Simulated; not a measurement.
A first try at a rigid torsion scan of CH5Al2NSe, SMILES [AlH2][N]1[CH2][Al]1[SeH], using the program's Python interface.

The cells in order, each with its output:

In [1]:
```python
import warnings

import dft as az
from ase import Atoms
```

In [2]:
```python
warnings.simplefilter("ignore", az.DeckWarning)
```

In [3]:
```python
atoms = Atoms(["Al", "N", "C", "Al", "Se", "H", "H", "H", "H", "H"], positions=[
    (-0.6913, -0.2382, 1.7723),
    (-0.9211, -1.0134, 0.0272),
    (0.3442, -1.4586, -0.5368),
    (-0.0361, 0.2641, -1.198),
    (0.0312, 2.3109, -2.4289),
    (-1.613, 1.122, 2.0734),
    (0.7149, -0.2215, 2.4794),
    (0.2905, -2.2881, -1.2371),
    (1.2126, -1.5095, 0.2541),
    (0.7513, 2.9811, -1.2027),
])
```

In [4]:
```python
# start the scan from a relaxed geometry
first = (
    az.Crystal.molecule_from_ase(atoms).calculation()
    .basis(gaussian="def2-SVP")
    .functional("pbe0")
    .relax(force_tolerance=0.02, max_steps=30)
)
atoms.positions = first.run(threads=1).report["positions_ang"]
```

In [5]:
```python
start = atoms.get_dihedral(2, 1, 0, 5)
energies = {}
for turn in range(0, 360, 30):
    turned = atoms.copy()
    turned.set_dihedral(2, 1, 0, 5, start + turn, indices=[0, 5, 6])
    job = (
        az.Crystal.molecule_from_ase(turned).calculation()
        .basis(gaussian="def2-SVP")
        .correlation("mp2")
    )
    energies[round((start + turn) % 360)] = job.run(threads=1).report["total_energy"]
floor = min(energies.values())
print("dihedral C2-N1-Al0-H5 (deg)   E - E(min) (kJ/mol)")
for angle, e in sorted(energies.items()):
    print(f"{angle:8d} {96.485332 * (e - floor):14.3f}  " + "#" * int(30 * (e - floor) / max(max(energies.values()) - floor, 1e-9)))
```
```text
Traceback (most recent call last):
  File "<cell 5>", line 11, in <module>
    energies[round((start + turn) % 360)] = job.run(threads=1).report["total_energy"]
                                            ~~~~~~~~~~~~~~~~~~~~~~~~~^^^^^^^^^^^^^^^^
KeyError: 'total_energy'
```

Find the fault and give the corrected session.


```diff
--- before
+++ after
@@
     .functional("pbe0")
-    .relax(force_tolerance=0.02, max_steps=30)
+    .relax(force_tolerance=0.02, max_steps=80)
 )
@@
     )
-    energies[round((start + turn) % 360)] = job.run(threads=1).report["total_energy"]
+    energies[round((start + turn) % 360)] = job.run(threads=1).report["free_energy_ev"]
 floor = min(energies.values())
```

Run as a notebook:

(earlier cells as before)

**Cell 4**
```python
# start the scan from a relaxed geometry
first = (
    az.Crystal.molecule_from_ase(atoms).calculation()
    .basis(gaussian="def2-SVP")
    .functional("pbe0")
    .relax(force_tolerance=0.02, max_steps=80)
)
atoms.positions = first.run(threads=1).report["positions_ang"]
```

**Cell 5**
```python
start = atoms.get_dihedral(2, 1, 0, 5)
energies = {}
for turn in range(0, 360, 30):
    turned = atoms.copy()
    turned.set_dihedral(2, 1, 0, 5, start + turn, indices=[0, 5, 6])
    job = (
        az.Crystal.molecule_from_ase(turned).calculation()
        .basis(gaussian="def2-SVP")
        .correlation("mp2")
    )
    energies[round((start + turn) % 360)] = job.run(threads=1).report["free_energy_ev"]
floor = min(energies.values())
print("dihedral C2-N1-Al0-H5 (deg)   E - E(min) (kJ/mol)")
for angle, e in sorted(energies.items()):
    print(f"{angle:8d} {96.485332 * (e - floor):14.3f}  " + "#" * int(30 * (e - floor) / max(max(energies.values()) - floor, 1e-9)))
```
Output:
```text
dihedral C2-N1-Al0-H5 (deg)   E - E(min) (kJ/mol)
       0          0.919
      30          7.890  #######
      60         22.855  ######################
      90         30.850  ##############################
     120         22.341  #####################
     150          6.993  ######
     180          0.000
     210          7.190  ######
     240         22.560  #####################
     270         30.848  #############################
     300         22.633  ######################
     330          7.692  #######
```

Caveats:
- The scan is rigid and the energies are electronic, in a modest basis. With rigid groups the curve can differ much from the relaxed path, the start wasn't checked as a minimum of this torsion, and equivalent turns needn't return to the same energy.
- The start is relaxed with a density functional and scanned with the wavefunction method, so it isn't exactly that method's minimum.
- It ran for 3.1 min on 1 thread of Arm Neoverse V1, on a shared host, peak memory 0.39 GiB.
